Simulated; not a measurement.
# CH6AlFSi, SMILES F[SiH2][CH2][AlH2]: vertical energies of changing the electron count

Program: an electronic-structure code, Python API.

Interactive session:
```pycon
>>> import dft
>>> def energy(molecule, charge=0, unpaired=0):
...     calc = molecule.calculation().basis(gaussian="def2-SVPD").functional("r2SCAN")
...     if charge:
...         calc = calc.charge(charge)
...     if unpaired:
...         calc = calc.spin("collinear", total=unpaired)
...     return calc.run(threads=1, backend="cpu").report["free_energy_ev"]
...
>>> GEOMETRY = """
... F    -2.01970   -1.34660   -1.49090
... Si   -1.12150   -0.05610   -0.88630
... C     0.15580   -0.76580    0.22710
... Al    1.38960    0.71440    0.96630
... H    -0.47000    0.65640   -2.01300
... H    -1.96700    0.89340   -0.12820
... H    -0.27310   -1.30560    1.08160
... H     0.86460   -1.45410   -0.33900
... H     1.39610    0.95990    2.58870
... H     2.12840    1.65310   -0.00320
... """
>>> system = dft.Crystal.molecule()
>>> for line in GEOMETRY.strip().splitlines():
...     symbol, *xyz = line.split()
...     system = system.atom(symbol, [float(v) for v in xyz])
...
>>> # delta-SCF style differences, no relaxation
>>> parent = energy(system, 0, 0)
>>> cation = energy(system, 1, 1)
>>> print(f"E(N)   = {parent:.5f} eV")
E(N)   = -18316.86164 eV
>>> print(f"E(N-1) = {cation:.5f} eV  (1 unpaired)")
E(N-1) = -18306.86222 eV  (1 unpaired)
>>> print(f"vertical ionisation energy {cation - parent:.3f} eV")
vertical ionisation energy 9.999 eV
>>> anion = energy(system, -1, 1)
>>> print(f"E(N+1) = {anion:.5f} eV  (1 unpaired)")
E(N+1) = -18317.36729 eV  (1 unpaired)
>>> print(f"vertical electron affinity {parent - anion:.3f} eV" + ("" if anion < parent else " (unbound in this basis)"))
vertical electron affinity 0.506 eV
>>> print(f"fundamental gap IP - EA = {cation + anion - 2 * parent:.3f} eV")
fundamental gap IP - EA = 9.494 eV
```

At this unrelaxed geometry removing an electron costs 10.00 eV and adding one releases 0.51 eV.

Reading the output:
- Total energies depend on the basis set; only differences at equal settings carry meaning.
- The geometry is a force-field or estimated start, not a minimum of this method, and the basis set is short of its limit. All parts are taken at fixed geometry, without zero-point energy. At an unrelaxed start these energies can be a whole eV from those at the minimum, and a small affinity can change sign.
- Finished in 53 s on 1 thread of Arm Neoverse V2, on a shared host, peak memory 0.37 GiB.
